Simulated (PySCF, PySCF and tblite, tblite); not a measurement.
# C3H5Cl2FO: conformers and averaged spectra

Aim: find the conformers of C3H5Cl2FO (`OCCC(F)(Cl)Cl`), weigh them, and average their properties.

Programs: PySCF 2.14.0 with density-fitted response routines of our own, and tblite 0.8.0. All values are computed, except where a source is named. Atoms count from 0 throughout.

### 1 The molecule as given

12 atoms, charge 0, multiplicity 1; geometry from: MMFF94s geometry.

Bonds of the start (Å): C1–C2 1.53, C1–H8 1.11, C1–H9 1.10, C2–C3 1.52, C2–H10 1.10, C2–H11 1.10, C3–Cl5 1.79, C3–Cl6 1.78, C3–F4 1.35, O0–C1 1.41, O0–H7 0.98.

### 2 GFN2-xTB relaxation, conformer 1

What the job is given:

```
{"job": {"xc": "GFN2-xTB", "basis": "xTB", "kind": "relax"}, "charge": 0, "multiplicity": 1}
O     -1.706300     1.033300     0.168300
C     -1.154800    -0.247000     0.360400
C      0.023900    -0.501000    -0.576400
C      1.359100     0.081600    -0.145400
F      2.266500    -0.190500    -1.111900
Cl     1.935100    -0.705000     1.357800
Cl     1.302500     1.842600     0.098000
H     -1.097800     1.712100     0.529000
H     -0.880800    -0.371300     1.426000
H     -1.947700    -0.975300     0.157300
H      0.133300    -1.581600    -0.718900
H     -0.231700    -0.098600    -1.570300
```

Run with:

```bash
OMP_NUM_THREADS=1 python ens_run.py task.json out
```

The driver reads the study from task.json and runs its stages one after another.

What it wrote:

```text
step      E/eV     max force
  0    -730.97267    0.722
  1    -730.99335    0.361
  2    -731.00481    0.280
  3    -731.01195    0.196
  4    -731.01481    0.144
  5    -731.01697    0.115
  6    -731.01860    0.119
  7    -731.01977    0.086
  8    -731.02060    0.065
  9    -731.02123    0.069
 10    -731.02177    0.063
 11    -731.02229    0.052
 12    -731.02273    0.058
 13    -731.02303    0.038
 14    -731.02303    0.038
 15    -731.02315    0.034
 16    -731.02339    0.033
 17    -731.02349    0.039
 18    -731.02370    0.038
 19    -731.02385    0.035
 20    -731.02402    0.037
 21    -731.02417    0.045
 22    -731.02434    0.046
 23    -731.02451    0.037
 24    -731.02467    0.035
 25    -731.02478    0.031
 26    -731.02488    0.038
 27    -731.02497    0.032
 28    -731.02504    0.025
 29    -731.02508    0.020
 30    -731.02512    0.015
 31    -731.02515    0.014
 32    -731.02517    0.015
 33    -731.02519    0.014
 34    -731.02521    0.010
 35    -731.02522    0.010
 36    -731.02523    0.011
 37    -731.02525    0.011
 38    -731.02526    0.010
 39    -731.02526    0.007
 40    -731.02527    0.008
 41    -731.02528    0.009
 42    -731.02529    0.008
 43    -731.02530    0.009
 44    -731.02531    0.009
 45    -731.02532    0.008
 46    -731.02532    0.008
 47    -731.02533    0.006
 48    -731.02533    0.005
 49    -731.02534    0.004
 50    -731.02534    0.004
```

Run time: 0.31 s. Hardware: 1 thread of Intel Xeon at 2.60GHz, shared host.

Gain 0.053 eV; displacement 0.05 Å root mean square.

**GFN2-xTB relaxation, conformer 2**

What the job is given:

```
{"job": {"xc": "GFN2-xTB", "basis": "xTB", "kind": "relax"}, "charge": 0, "multiplicity": 1}
O     -1.449500     1.204300     0.553600
C     -1.254800    -0.109100     0.063500
C      0.046600    -0.207300    -0.733700
C      1.290000    -0.111100     0.119400
F      1.218800     0.998700     0.909300
Cl     2.736500    -0.003200    -0.904300
Cl     1.454300    -1.530600     1.196100
H     -0.739400     1.434200     1.187300
H     -1.272400    -0.811800     0.918200
H     -2.104100    -0.354200    -0.569600
H      0.037300    -1.137700    -1.316500
H      0.037900     0.627000    -1.449200
```

What it wrote:

```text
step      E/eV     max force
  0    -730.95002    1.090
  1    -730.97858    0.390
  2    -730.99093    0.306
  3    -731.00139    0.253
  4    -731.00507    0.153
  5    -731.00807    0.150
  6    -731.01099    0.144
  7    -731.01338    0.121
  8    -731.01494    0.119
  9    -731.01605    0.130
 10    -731.01709    0.113
 11    -731.01819    0.102
 12    -731.01909    0.087
 13    -731.01966    0.064
 14    -731.02001    0.062
 15    -731.02030    0.058
 16    -731.02065    0.068
 17    -731.02111    0.079
 18    -731.02162    0.065
 19    -731.02209    0.067
 20    -731.02249    0.059
 21    -731.02286    0.059
 22    -731.02321    0.054
 23    -731.02351    0.059
 24    -731.02375    0.049
 25    -731.02393    0.039
 26    -731.02393    0.039
 27    -731.02400    0.025
 28    -731.02411    0.018
 29    -731.02413    0.017
 30    -731.02420    0.014
 31    -731.02423    0.019
 32    -731.02429    0.020
 33    -731.02434    0.023
 34    -731.02439    0.018
 35    -731.02443    0.015
 36    -731.02446    0.016
 37    -731.02450    0.020
 38    -731.02455    0.024
 39    -731.02458    0.017
 40    -731.02460    0.010
 41    -731.02461    0.009
 42    -731.02462    0.009
 43    -731.02462    0.010
 44    -731.02463    0.007
 45    -731.02464    0.008
 46    -731.02464    0.007
 47    -731.02465    0.007
 48    -731.02465    0.007
 49    -731.02466    0.006
 50    -731.02466    0.008
 51    -731.02467    0.008
 52    -731.02467    0.007
 53    -731.02468    0.008
 54    -731.02468    0.008
 55    -731.02469    0.007
 56    -731.02470    0.007
 57    -731.02470    0.007
 58    -731.02471    0.006
 59    -731.02471    0.004
 60    -731.02471    0.004
```

Wall time 0.37 s (1 thread of Intel Xeon at 2.60GHz, shared host).

The energy fell by 0.075 eV, and the atoms moved 0.08 Å (root mean square).

**GFN2-xTB relaxation, conformer 3**

What the job is given:

```
{"job": {"xc": "GFN2-xTB", "basis": "xTB", "kind": "relax"}, "charge": 0, "multiplicity": 1}
O     -1.874300     0.553400    -0.467000
C     -1.133300    -0.493000     0.105700
C      0.295900    -0.541800    -0.445100
C      1.245200     0.408300     0.268100
F      1.283100     0.047400     1.599200
Cl     0.744400     2.107800     0.163700
Cl     2.892000     0.229300    -0.394400
H     -1.579200     1.406300    -0.078200
H     -1.143800    -0.405700     1.207000
H     -1.648500    -1.429000    -0.139400
H      0.654600    -1.565300    -0.325100
H      0.265000    -0.318300    -1.520600
```

What it wrote:

```text
step      E/eV     max force
  0    -730.96396    0.788
  1    -730.99013    0.422
  2    -731.00226    0.305
  3    -731.00863    0.219
  4    -731.01261    0.180
  5    -731.01467    0.149
  6    -731.01663    0.127
  7    -731.01792    0.114
  8    -731.01883    0.077
  9    -731.01937    0.065
 10    -731.01977    0.059
 11    -731.02014    0.061
 12    -731.02049    0.059
 13    -731.02076    0.037
 14    -731.02076    0.037
 15    -731.02087    0.034
 16    -731.02104    0.032
 17    -731.02111    0.031
 18    -731.02127    0.029
 19    -731.02138    0.025
 20    -731.02148    0.026
 21    -731.02157    0.034
 22    -731.02169    0.040
 23    -731.02180    0.030
 24    -731.02188    0.026
 25    -731.02194    0.023
 26    -731.02200    0.031
 27    -731.02206    0.031
 28    -731.02210    0.020
 29    -731.02212    0.012
 30    -731.02214    0.010
 31    -731.02215    0.011
 32    -731.02217    0.010
 33    -731.02218    0.011
 34    -731.02220    0.013
 35    -731.02223    0.017
 36    -731.02226    0.017
 37    -731.02229    0.016
 38    -731.02232    0.018
 39    -731.02235    0.017
 40    -731.02238    0.019
 41    -731.02241    0.016
 42    -731.02245    0.016
 43    -731.02249    0.018
 44    -731.02254    0.022
 45    -731.02258    0.023
 46    -731.02263    0.016
 47    -731.02266    0.014
 48    -731.02269    0.013
 49    -731.02271    0.011
 50    -731.02273    0.012
 51    -731.02275    0.013
 52    -731.02277    0.014
 53    -731.02279    0.016
 54    -731.02282    0.018
 55    -731.02284    0.016
 56    -731.02287    0.013
 57    -731.02288    0.009
 58    -731.02290    0.008
 59    -731.02290    0.006
 60    -731.02290    0.004
 61    -731.02291    0.004
```

It took 0.38 s on 1 thread of Intel Xeon at 2.60GHz, shared host.

Relaxing gained 0.059 eV and moved the atoms by 0.06 Å on average (rms).

### 3 GFN2-xTB relaxation, conformer 4

What the job is given:

```
{"job": {"xc": "GFN2-xTB", "basis": "xTB", "kind": "relax"}, "charge": 0, "multiplicity": 1}
O      2.237500     0.262400     0.408600
C      0.903500     0.676100     0.055300
C     -0.022300    -0.523300     0.181500
C     -1.485000    -0.139100    -0.096100
F     -1.855100     0.838900     0.779100
Cl    -2.540500    -1.560300     0.195500
Cl    -1.729100     0.430300    -1.760300
H      2.577200    -0.289200    -0.305400
H      0.620600     1.463300     0.759100
H      0.931800     1.089100    -0.940700
H      0.300700    -1.319800    -0.498300
H      0.062100    -0.929000     1.195600
```

What it wrote:

```text
step      E/eV     max force
  0    -730.91549    1.456
  1    -730.95797    0.407
  2    -730.96885    0.248
  3    -730.97572    0.235
  4    -730.98095    0.174
  5    -730.98307    0.137
  6    -730.98526    0.145
  7    -730.98699    0.123
  8    -730.98827    0.101
  9    -730.98897    0.067
 10    -730.98938    0.051
 11    -730.98963    0.044
 12    -730.98980    0.037
 13    -730.98980    0.037
 14    -730.98988    0.025
 15    -730.99001    0.029
 16    -730.99005    0.032
 17    -730.99018    0.028
 18    -730.99026    0.025
 19    -730.99034    0.026
 20    -730.99040    0.028
 21    -730.99047    0.025
 22    -730.99051    0.017
 23    -730.99054    0.013
 24    -730.99056    0.015
 25    -730.99057    0.014
 26    -730.99058    0.010
 27    -730.99059    0.006
 28    -730.99059    0.005
 29    -730.99060    0.007
 30    -730.99060    0.007
 31    -730.99060    0.006
 32    -730.99061    0.005
 33    -730.99061    0.004
```

Run time: 0.21 s. Hardware: 1 thread of Intel Xeon at 2.60GHz, shared host.

Gain 0.075 eV; displacement 0.04 Å root mean square.

**GFN2-xTB relaxation, conformer 5**

What the job is given:

```
{"job": {"xc": "GFN2-xTB", "basis": "xTB", "kind": "relax"}, "charge": 0, "multiplicity": 1}
O      2.254700    -0.232100     0.304700
C      0.931500     0.273600     0.551000
C     -0.044000    -0.430500    -0.357100
C     -1.509200     0.001500    -0.195400
F     -2.254000    -0.715600    -1.076100
Cl    -1.742100     1.725800    -0.541500
Cl    -2.120500    -0.368600     1.440300
H      2.542600     0.114400    -0.554900
H      0.719600     0.065800     1.613700
H      0.948700     1.351800     0.418900
H      0.247100    -0.269700    -1.405900
H      0.026800    -1.517000    -0.223800
```

What it wrote:

```text
step      E/eV     max force
  0    -730.91521    1.424
  1    -730.95507    0.362
  2    -730.96343    0.222
  3    -730.97083    0.263
  4    -730.97631    0.211
  5    -730.97889    0.162
  6    -730.98085    0.144
  7    -730.98256    0.139
  8    -730.98398    0.115
  9    -730.98500    0.101
 10    -730.98574    0.074
 11    -730.98638    0.064
 12    -730.98699    0.073
 13    -730.98754    0.067
 14    -730.98798    0.053
 15    -730.98831    0.047
 16    -730.98858    0.051
 17    -730.98883    0.054
 18    -730.98903    0.037
 19    -730.98903    0.037
 20    -730.98911    0.027
 21    -730.98923    0.017
 22    -730.98926    0.019
 23    -730.98931    0.018
 24    -730.98934    0.017
 25    -730.98937    0.013
 26    -730.98938    0.016
 27    -730.98940    0.015
 28    -730.98941    0.010
 29    -730.98942    0.010
 30    -730.98943    0.010
 31    -730.98944    0.014
 32    -730.98946    0.011
 33    -730.98947    0.010
 34    -730.98948    0.008
 35    -730.98948    0.011
 36    -730.98949    0.012
 37    -730.98950    0.010
 38    -730.98951    0.009
 39    -730.98952    0.008
 40    -730.98952    0.006
 41    -730.98953    0.004
```

Run time: 0.27 s. Hardware: 1 thread of Intel Xeon at 2.60GHz, shared host.

The energy fell by 0.074 eV, and the atoms moved 0.05 Å (root mean square).

**GFN2-xTB relaxation, conformer 6**

What the job is given:

```
{"job": {"xc": "GFN2-xTB", "basis": "xTB", "kind": "relax"}, "charge": 0, "multiplicity": 1}
O     -1.507000     0.443200     1.127600
C     -1.168200     0.203800    -0.231200
C      0.156300    -0.569100    -0.326800
C      1.422600     0.226600    -0.026800
F      2.470400    -0.629700    -0.242900
Cl     1.527300     0.738000     1.676200
Cl     1.628400     1.623500    -1.105500
H     -1.766800    -0.392600     1.544900
H     -1.967600    -0.389200    -0.670700
H     -1.133500     1.155000    -0.744600
H      0.109000    -1.447600     0.323200
H      0.230400    -0.962700    -1.349500
```

What it wrote:

```text
step      E/eV     max force
  0    -730.88350    1.173
  1    -730.91343    0.401
  2    -730.92754    0.335
  3    -730.93757    0.286
  4    -730.94207    0.166
  5    -730.94526    0.154
  6    -730.94842    0.151
  7    -730.95123    0.146
  8    -730.95339    0.113
  9    -730.95491    0.089
 10    -730.95608    0.103
 11    -730.95708    0.085
 12    -730.95784    0.085
 13    -730.95837    0.057
 14    -730.95881    0.069
 15    -730.95928    0.070
 16    -730.95983    0.093
 17    -730.96038    0.078
 18    -730.96078    0.043
 19    -730.96102    0.038
 20    -730.96102    0.038
 21    -730.96111    0.033
 22    -730.96135    0.026
 23    -730.96143    0.028
 24    -730.96156    0.023
 25    -730.96164    0.023
 26    -730.96171    0.023
 27    -730.96178    0.023
 28    -730.96185    0.025
 29    -730.96192    0.024
 30    -730.96202    0.028
 31    -730.96214    0.034
 32    -730.96227    0.031
 33    -730.96240    0.029
 34    -730.96250    0.030
 35    -730.96262    0.032
 36    -730.96273    0.038
 37    -730.96285    0.033
 38    -730.96295    0.029
 39    -730.96304    0.027
 40    -730.96315    0.029
 41    -730.96325    0.031
 42    -730.96333    0.021
 43    -730.96339    0.020
 44    -730.96343    0.020
 45    -730.96347    0.016
 46    -730.96350    0.017
 47    -730.96354    0.019
 48    -730.96359    0.026
 49    -730.96364    0.024
 50    -730.96370    0.022
 51    -730.96375    0.024
 52    -730.96382    0.022
 53    -730.96389    0.029
 54    -730.96398    0.025
 55    -730.96407    0.035
 56    -730.96414    0.038
 57    -730.96421    0.026
 58    -730.96426    0.019
 59    -730.96429    0.014
 60    -730.96432    0.018
 61    -730.96436    0.020
 62    -730.96441    0.020
 63    -730.96446    0.019
 64    -730.96450    0.018
 65    -730.96455    0.023
 66    -730.96461    0.030
 67    -730.96469    0.026
 68    -730.96474    0.017
 69    -730.96478    0.017
 70    -730.96483    0.022
 71    -730.96489    0.036
 72    -730.96499    0.043
 73    -730.96509    0.036
 74    -730.96516    0.018
 75    -730.96520    0.021
 76    -730.96523    0.017
 77    -730.96525    0.015
 78    -730.96526    0.009
 79    -730.96527    0.007
 80    -730.96527    0.009
 81    -730.96528    0.008
 82    -730.96529    0.008
 83    -730.96529    0.004
 84    -730.96529    0.004
```

Wall time 0.53 s (1 thread of Intel Xeon at 2.60GHz, shared host).

Relaxing gained 0.082 eV and moved the atoms by 0.13 Å on average (rms).

### 4 GFN2-xTB relaxation, conformer 7

What the job is given:

```
{"job": {"xc": "GFN2-xTB", "basis": "xTB", "kind": "relax"}, "charge": 0, "multiplicity": 1}
O     -2.086200    -0.765200     0.534800
C     -1.041200     0.187800     0.420400
C      0.291800    -0.578600     0.405700
C      1.480000     0.351900     0.208900
F      1.308800     1.063400    -0.917300
Cl     2.967600    -0.620200     0.047200
Cl     1.674900     1.482000     1.574300
H     -2.924400    -0.258100     0.544800
H     -1.175100     0.756100    -0.488200
H     -1.105700     0.856300     1.293000
H      0.377300    -1.178900     1.313400
H      0.233400    -1.297100    -0.425000
```

What it wrote:

```text
step      E/eV     max force
  0    -730.89296    0.894
  1    -730.92028    0.364
  2    -730.92992    0.233
  3    -730.93870    0.186
  4    -730.94097    0.154
  5    -730.94279    0.113
  6    -730.94404    0.110
  7    -730.94496    0.077
  8    -730.94538    0.045
  9    -730.94564    0.041
 10    -730.94584    0.038
 11    -730.94584    0.038
 12    -730.94593    0.031
 13    -730.94606    0.028
 14    -730.94614    0.033
 15    -730.94623    0.025
 16    -730.94629    0.021
 17    -730.94635    0.021
 18    -730.94639    0.017
 19    -730.94641    0.014
 20    -730.94644    0.011
 21    -730.94646    0.016
 22    -730.94649    0.016
 23    -730.94651    0.010
 24    -730.94652    0.009
 25    -730.94653    0.010
 26    -730.94655    0.017
 27    -730.94658    0.023
 28    -730.94663    0.024
 29    -730.94668    0.020
 30    -730.94673    0.014
 31    -730.94676    0.014
 32    -730.94679    0.015
 33    -730.94680    0.010
 34    -730.94681    0.008
 35    -730.94682    0.008
 36    -730.94683    0.008
 37    -730.94684    0.007
 38    -730.94684    0.006
 39    -730.94685    0.007
 40    -730.94685    0.007
 41    -730.94686    0.011
 42    -730.94687    0.011
 43    -730.94687    0.006
 44    -730.94688    0.006
 45    -730.94688    0.007
 46    -730.94689    0.010
 47    -730.94690    0.007
 48    -730.94690    0.004
```

Run time: 0.31 s. Hardware: 1 thread of Intel Xeon at 2.60GHz, shared host.

Relaxing gained 0.054 eV and moved the atoms by 0.04 Å on average (rms).

GFN2-xTB relaxation, conformer 8:

What the job is given:

```
{"job": {"xc": "GFN2-xTB", "basis": "xTB", "kind": "relax"}, "charge": 0, "multiplicity": 1}
O     -1.389200    -1.395300    -0.154300
C     -1.161600    -0.058200     0.268100
C      0.094000     0.512100    -0.383200
C      1.384900     0.124000     0.301400
F      1.322100     0.506500     1.620100
Cl     2.746400     0.989000    -0.455500
Cl     1.724800    -1.623200     0.238000
H     -1.713000    -1.360100    -1.067400
H     -2.032200     0.529600     0.014400
H     -1.077400    -0.060300     1.373300
H      0.111500     0.229800    -1.447300
H     -0.009000     1.605300    -0.333400
```

What it wrote:

```text
step      E/eV     max force
  0    -730.87051    1.186
  1    -730.90449    0.335
  2    -730.91583    0.272
  3    -730.92851    0.301
  4    -730.93333    0.198
  5    -730.93670    0.184
  6    -730.94008    0.186
  7    -730.94298    0.164
  8    -730.94438    0.088
  9    -730.94502    0.064
 10    -730.94553    0.079
 11    -730.94610    0.086
 12    -730.94654    0.066
 13    -730.94686    0.049
 14    -730.94721    0.066
 15    -730.94771    0.093
 16    -730.94835    0.091
 17    -730.94898    0.069
 18    -730.94944    0.062
 19    -730.94981    0.063
 20    -730.95021    0.064
 21    -730.95068    0.066
 22    -730.95116    0.078
 23    -730.95160    0.061
 24    -730.95196    0.049
 25    -730.95223    0.042
 26    -730.95240    0.037
 27    -730.95240    0.037
 28    -730.95247    0.029
 29    -730.95267    0.035
 30    -730.95276    0.042
 31    -730.95307    0.054
 32    -730.95331    0.048
 33    -730.95353    0.037
 34    -730.95370    0.036
 35    -730.95387    0.041
 36    -730.95404    0.038
 37    -730.95418    0.026
 38    -730.95427    0.024
 39    -730.95434    0.027
 40    -730.95442    0.027
 41    -730.95449    0.026
 42    -730.95457    0.029
 43    -730.95465    0.033
 44    -730.95474    0.033
 45    -730.95483    0.030
 46    -730.95493    0.026
 47    -730.95503    0.027
 48    -730.95516    0.033
 49    -730.95530    0.037
 50    -730.95546    0.035
 51    -730.95561    0.034
 52    -730.95573    0.028
 53    -730.95581    0.022
 54    -730.95589    0.021
 55    -730.95596    0.023
 56    -730.95603    0.024
 57    -730.95608    0.019
 58    -730.95611    0.015
 59    -730.95614    0.015
 60    -730.95617    0.016
 61    -730.95621    0.015
 62    -730.95624    0.016
 63    -730.95626    0.015
 64    -730.95629    0.017
 65    -730.95633    0.020
 66    -730.95639    0.023
 67    -730.95646    0.028
 68    -730.95651    0.022
 69    -730.95655    0.015
 70    -730.95657    0.014
 71    -730.95660    0.017
 72    -730.95662    0.021
 73    -730.95665    0.016
 74    -730.95667    0.012
 75    -730.95669    0.012
 76    -730.95671    0.015
 77    -730.95673    0.019
 78    -730.95675    0.017
 79    -730.95678    0.015
 80    -730.95682    0.019
 81    -730.95686    0.028
 82    -730.95692    0.029
 83    -730.95698    0.020
 84    -730.95701    0.012
 85    -730.95703    0.013
 86    -730.95705    0.016
 87    -730.95708    0.019
 88    -730.95711    0.015
 89    -730.95712    0.008
 90    -730.95713    0.005
 91    -730.95713    0.004
 92    -730.95713    0.003
```

It took 0.58 s on 1 thread of Intel Xeon at 2.60GHz, shared host.

Relaxing gained 0.087 eV and moved the atoms by 0.14 Å on average (rms).

GFN2-xTB relaxation, conformer 9:

What the job is given:

```
{"job": {"xc": "GFN2-xTB", "basis": "xTB", "kind": "relax"}, "charge": 0, "multiplicity": 1}
O     -1.617100    -0.107100    -1.015600
C     -1.120200     0.479100     0.163700
C      0.184200    -0.203400     0.622500
C      1.334500    -0.058700    -0.375800
F      1.023200    -0.684900    -1.529100
Cl     2.768300    -0.896800     0.307100
Cl     1.767400     1.633600    -0.694500
H     -1.901000    -1.011000    -0.817500
H     -0.972300     1.542500     0.002800
H     -1.882700     0.370000     0.956800
H      0.458100     0.207300     1.594700
H     -0.041100    -1.271200     0.758900
```

What it wrote:

```text
step      E/eV     max force
  0    -730.88903    0.656
  1    -730.90732    0.430
  2    -730.92537    0.286
  3    -730.93165    0.180
  4    -730.93672    0.190
  5    -730.94032    0.136
  6    -730.94347    0.163
  7    -730.94585    0.132
  8    -730.94771    0.115
  9    -730.94879    0.097
 10    -730.94943    0.072
 11    -730.94992    0.067
 12    -730.95034    0.051
 13    -730.95061    0.042
 14    -730.95079    0.034
 15    -730.95079    0.034
 16    -730.95087    0.032
 17    -730.95112    0.029
 18    -730.95117    0.027
 19    -730.95133    0.023
 20    -730.95142    0.027
 21    -730.95156    0.028
 22    -730.95169    0.034
 23    -730.95183    0.036
 24    -730.95193    0.031
 25    -730.95203    0.025
 26    -730.95212    0.023
 27    -730.95220    0.025
 28    -730.95227    0.021
 29    -730.95235    0.028
 30    -730.95242    0.026
 31    -730.95247    0.015
 32    -730.95249    0.017
 33    -730.95252    0.017
 34    -730.95256    0.028
 35    -730.95264    0.038
 36    -730.95273    0.037
 37    -730.95283    0.029
 38    -730.95290    0.030
 39    -730.95298    0.026
 40    -730.95308    0.037
 41    -730.95321    0.039
 42    -730.95338    0.035
 43    -730.95357    0.039
 44    -730.95375    0.036
 45    -730.95392    0.035
 46    -730.95404    0.027
 47    -730.95414    0.025
 48    -730.95422    0.025
 49    -730.95430    0.022
 50    -730.95435    0.023
 51    -730.95440    0.018
 52    -730.95444    0.021
 53    -730.95448    0.018
 54    -730.95457    0.030
 55    -730.95464    0.034
 56    -730.95472    0.025
 57    -730.95477    0.016
 58    -730.95479    0.014
 59    -730.95480    0.011
 60    -730.95481    0.009
 61    -730.95482    0.007
 62    -730.95483    0.006
 63    -730.95483    0.006
 64    -730.95483    0.004
 65    -730.95483    0.003
```

It took 0.41 s on 1 thread of Intel Xeon at 2.60GHz, shared host.

Relaxing gained 0.066 eV and moved the atoms by 0.11 Å on average (rms).

(Part 1 of 3 ends here.)
